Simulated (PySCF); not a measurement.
# A workflow on CH2GeO2 (SMILES O=[C]1[O][GeH2]1)

Wanted: a structure relaxation (HF/3-21G), then the harmonic vibrations, then a single-point energy (CCSD(T)/cc-pV(D+d)Z), then the vertical excitations (ADC(2)/cc-pVDZ-PP) of CH2GeO2. 

The results are computed with PySCF 2.14.0.

**1. Starting point**

The species is CH2GeO2 (6 atoms), meant as a singlet with charge 0. As SMILES, `O=[C]1[O][GeH2]1`. The shape comes from a force field and isn't a relaxed structure. The run starts from this shape.

Bond lengths: O1–C2 1.319 Å, C2–Ge4 1.736 Å, O3–Ge4 1.778 Å, Ge4–H5 1.520 Å, Ge4–H6 1.588 Å. Angles: O1–C2–Ge4 146.8°, C2–Ge4–O3 52.2°, C2–Ge4–H5 112.0°, C2–Ge4–H6 109.0°, O3–Ge4–H5 116.2°, O3–Ge4–H6 113.1°, H5–Ge4–H6 128.6°. A long bond or contact: C2–O3 1.547 Å.

**2. A structure relaxation at HF/3-21G (run 1)**

Contents of input.py:

```python
from pyscf import gto, scf
from pyscf.geomopt.geometric_solver import kernel as optimise

mol = gto.M(
    atom=[
    ('O', (1.557000, -1.178600, 1.012700)),
    ('C', (0.486200, -0.774800, 0.356800)),
    ('O', (-0.813000, -1.157400, -0.391500)),
    ('Ge', (-0.381300, 0.566400, -0.321900)),
    ('H', (0.314800, 1.134000, -1.548300)),
    ('H', (-1.121700, 1.346300, 0.846000)),
],
    basis='3-21g',
    max_memory=1860,
    verbose=3,
    spin=0,
    charge=0,
)

mf = scf.RHF(mol)
converged, mol_eq = optimise(mf, maxsteps=100, convergence_set='GAU_TIGHT')
print('converged:', converged)
print(mol_eq.tostring())

mf.reset(mol_eq)
mol = mol_eq
mf.kernel()
e_final = mf.e_tot
print(f'total energy: {e_final:.8f} hartree')
```

Launch:

```sh
OMP_NUM_THREADS=1 python input.py
```

The log of the run:

```text
convergence_set           GAU_TIGHT
[... 61 lines left out ...]
converged SCF energy = -2252.9028188543
[... 68 lines left out ...]
converged SCF energy = -2252.98609159983
[... 91 lines left out ...]
converged SCF energy = -2252.98902915785
[... 91 lines left out ...]
converged SCF energy = -2252.98904091186
[... 81 lines left out ...]
Converged! =D
[... 1 line left out ...]
converged: True
O           1.44037673       -1.55107050        0.98227542
C           0.64888642       -0.85522206        0.44918295
O          -0.52092479       -1.12106777       -0.22534868
Ge         -0.28134175        0.69421327       -0.24145176
H           0.03173762        1.28844887       -1.60215890
H          -1.27673423        1.48059819        0.59130096
converged SCF energy = -2252.98904129376
total energy: -2252.98904129 hartree
```

It took 14 s on 1 thread of Arm Neoverse V2, shared host; peak memory 0.15 GiB.

Steps, from the record of the run:

```csv
step,energy from the first frame kept (eV),largest force (eV/Å)
0,0.0000,11.0006
1,-1.5546,5.1563
2,-2.1168,4.9306
3,-2.2660,1.9662
4,-2.3225,0.6312
5,-2.3392,0.3136
6,-2.3447,0.1667
7,-2.3459,0.0779
8,-2.3460,0.0589
9,-2.3461,0.0405
10,-2.3462,0.0261
11,-2.3462,0.0169
12,-2.3462,0.0042
13,-2.3462,0.0023
14,-2.3462,0.0002
```

After the run. Bond lengths: O1–C2 1.181 Å, C2–O3 1.376 Å, C2–Ge4 1.935 Å, O3–Ge4 1.831 Å, Ge4–H5 1.517 Å, Ge4–H6 1.517 Å. Angles: O1–C2–O3 132.6°, O1–C2–Ge4 162.8°, O3–C2–Ge4 64.6°, C2–O3–Ge4 72.6°, C2–Ge4–O3 42.8°, C2–Ge4–H5 122.3°, C2–Ge4–H6 122.3°, O3–Ge4–H5 115.0°, O3–Ge4–H6 115.0°, H5–Ge4–H6 115.1°.

**3. The harmonic vibrations at HF/3-21G (run 2)**

Contents of run.py:

```python
from pyscf import gto, symm
from pyscf.hessian import thermo

mol = gto.M(
    atom=[
    ('O', (1.433528, -1.552707, 0.991145)),
    ('C', (0.642037, -0.856859, 0.458053)),
    ('O', (-0.527774, -1.122705, -0.216479)),
    ('Ge', (-0.288191, 0.692576, -0.232582)),
    ('H', (0.024894, 1.286811, -1.593296)),
    ('H', (-1.283578, 1.478960, 0.600164)),
],
    charge=0,
    max_memory=1860,
    verbose=3,
    basis='3-21g',
)

hf = mol.RHF()
hf.kernel()

energy = hf.e_tot
print('E(%s) = %.9f' % ('HF', energy))
hess = hf.Hessian().kernel()
modes = thermo.harmonic_analysis(mol, hess)
thermo.dump_normal_mode(mol, modes)
symm.geom.TOLERANCE = 1e-3  # for the symmetry number
th = thermo.thermo(hf, modes['freq_au'], 500, 101325)
thermo.dump_thermo(mol, th)
```

Launch:

```sh
OMP_NUM_THREADS=1 python run.py
```

The log of the run:

```text
converged SCF energy = -2252.98904129377
[... 67 lines left out ...]
Gibbs free energy [Eh] -2253.01205
```

Wall time 8.1 s (1 thread of Arm Neoverse V2, shared host); peak memory 0.13 GiB.

**4. The energy at CCSD(T)/cc-pV(D+d)Z (sfX2C) (run 3)**

Contents of calc.py:

```python
from pyscf import gto, cc

mol = gto.M(
    atom='''
O        1.440377      -1.551070       0.982275
C        0.648886      -0.855222       0.449183
O       -0.520925      -1.121068      -0.225349
Ge      -0.281342       0.694213      -0.241452
H        0.031738       1.288449      -1.602159
H       -1.276734       1.480598       0.591301
''',
    spin=0,
    max_memory=1860,
    basis='cc-pv(d+d)z',
    verbose=3,
    charge=0,
)

mf = mol.RHF()
mf = mf.sfx2c1e()
mf.kernel()

mycc = cc.CCSD(mf, frozen=12)
mycc.kernel()
e_t = mycc.ccsd_t()
etot = mycc.e_tot + e_t
print('E(%s) = %.9f' % ('CCSD(T)', etot))
mf.analyze()
```

Launch:

```sh
OMP_NUM_THREADS=1 python calc.py
```

The log of the run:

```text
converged SCF energy = -2281.27207788631
[... 12 lines left out ...]
MO #9   energy= -7.4615547531998   occ= 2
[... 13 lines left out ...]
MO #23  energy= -0.625381820006167 occ= 2
[... 13 lines left out ...]
MO #37  energy= 0.433842074967129  occ= 0
[... 13 lines left out ...]
MO #51  energy= 1.21848256566135   occ= 0
[... 13 lines left out ...]
MO #65  energy= 2.05631795699859   occ= 0
[... 13 lines left out ...]
MO #79  energy= 3.90797688573073   occ= 0
[... 7 lines left out ...]
Dipole moment(X, Y, Z, Debye): -1.58184,  4.61966, -1.34829
```

Wall time 25 s (1 thread of Arm Neoverse V2, shared host); peak memory 0.34 GiB.

**5. The vertical excitations at ADC(2)/cc-pVDZ-PP (core potential, root kind ee) (run 4)**

Contents of job.py:

```python
from pyscf import gto, adc

mol = gto.Mole()
mol.atom = '''
O        1.440377      -1.551070       0.982275
C        0.648886      -0.855222       0.449183
O       -0.520925      -1.121068      -0.225349
Ge      -0.281342       0.694213      -0.241452
H        0.031738       1.288449      -1.602159
H       -1.276734       1.480598       0.591301
'''
mol.verbose = 4
mol.basis = {'default': 'cc-pvdz-pp', 'O': 'cc-pvdz', 'C': 'cc-pvdz', 'H': 'cc-pvdz'}
mol.max_memory = 1860
mol.spin = 0
mol.ecp = {'Ge': 'cc-pvdz-pp'}
mol.build()

mf = mol.RHF()
mf.kernel()

myadc = adc.ADC(mf, frozen=7)
myadc.method = 'adc(2)'

myadc.method_type = 'ee'
e, vec, osc, x = myadc.kernel(nroots=3)

roots = e * 27.211386
print('root  energy (eV)  strength')
for i, (w, f) in enumerate(zip(roots, osc), 1):
    print('%3d %10.4f %10.5f' % (i, w, f))
```

Launch:

```sh
OMP_NUM_THREADS=1 python job.py
```

The log of the run:

```text
PySCF version 2.14.0

[... 64 lines left out ...]
converged SCF energy = -482.087578205355
[... 11 lines left out ...]
******** <class 'pyscf.adc.radc_ee.RADCEE'> ********
max_space = 12
max_cycle = 50
conv_tol = 1e-08

*************************************************************
        ADC calculation summary (singlet states only)
*************************************************************
adc(2) root 0  |  Energy (Eh) =   0.1612437616  |  Energy (eV) =   4.38766624  |  Osc. strength = 0.12238268  |  conv = True
adc(2) root 1  |  Energy (Eh) =   0.1882834806  |  Energy (eV) =   5.12345447  |  Osc. strength = 0.01089772  |  conv = True
adc(2) root 2  |  Energy (Eh) =   0.2172044463  |  Energy (eV) =   5.91043403  |  Osc. strength = 0.00017023  |  conv = True
root  energy (eV)  strength
  1     4.3877    0.12238
  2     5.1235    0.01090
  3     5.9104    0.00017
```

Run time: 19 s. Hardware: 1 thread of Arm Neoverse V2, shared host; peak memory 0.61 GiB.

The roots found:

```csv
excited state,energy (eV),strength
1,4.388,0.1224
2,5.123,0.0109
3,5.910,0.0002
```

**6. Summary of results**

```
                                                                quantity             value
                                run 1, HF/3-21G: total energy at the end    -2252.98904 Eh
                                          run 1, HF/3-21G: dipole moment            5.25 D
                                            run 1, HF/3-21G: HOMO energy          -9.90 eV
                                            run 1, HF/3-21G: LUMO energy           1.67 eV
                                          run 1, HF/3-21G: HOMO–LUMO gap          11.57 eV
                             run 2, HF/3-21G: lowest harmonic wavenumber          387 cm⁻¹
                            run 2, HF/3-21G: highest harmonic wavenumber         2239 cm⁻¹
                                      run 2, HF/3-21G: zero-point energy       75.6 kJ/mol
 run 2, HF/3-21G: ideal-gas entropy at 500 K (symmetry number 1 as used)  79.3 cal/(mol K)
                                run 3, CCSD(T)/cc-pV(D+d)Z: total energy    -2281.92472 Eh
        run 3, CCSD(T)/cc-pV(D+d)Z: dipole moment (Hartree–Fock density)            5.07 D
         run 3, CCSD(T)/cc-pV(D+d)Z: HOMO energy (Hartree–Fock orbitals)         -10.12 eV
         run 3, CCSD(T)/cc-pV(D+d)Z: LUMO energy (Hartree–Fock orbitals)           1.67 eV
       run 3, CCSD(T)/cc-pV(D+d)Z: HOMO–LUMO gap (Hartree–Fock orbitals)          11.79 eV
run 3, CCSD(T)/cc-pV(D+d)Z: correlation energy (12 core orbitals frozen)        -652.6 mEh
                              run 3, CCSD(T)/cc-pV(D+d)Z: (T) correction        -24.73 mEh
                               run 3, CCSD(T)/cc-pV(D+d)Z: T1 diagnostic             0.019
          run 4, ADC(2)/cc-pVDZ-PP: dipole moment (Hartree–Fock density)            5.10 D
           run 4, ADC(2)/cc-pVDZ-PP: HOMO energy (Hartree–Fock orbitals)         -10.11 eV
           run 4, ADC(2)/cc-pVDZ-PP: LUMO energy (Hartree–Fock orbitals)           1.62 eV
         run 4, ADC(2)/cc-pVDZ-PP: HOMO–LUMO gap (Hartree–Fock orbitals)          11.73 eV
   run 4, ADC(2)/cc-pVDZ-PP: correlation energy (7 core orbitals frozen)        -614.5 mEh
                      run 4, ADC(2)/cc-pVDZ-PP: lowest excitation energy           4.39 eV
```

The optimisation (run 1, HF/3-21G) took 14 steps and changed the energy by -2.346 eV. Mulliken charges (run 1, HF/3-21G) run from -0.72 on O3 to +1.09 on Ge4; they depend strongly on the basis. All 12 modes (run 2, HF/3-21G) are real, so the shape is a minimum at this level. The triples (run 3, CCSD(T)/cc-pV(D+d)Z) make up 3.8 % of the correlation energy. The brightest of the 3 transitions from the ground state lies at 4.39 eV (283 nm, f = 0.122). Mulliken charges (run 4, ADC(2)/cc-pVDZ-PP) of the mean-field density run from -0.52 on O3 to +0.63 on Ge4.
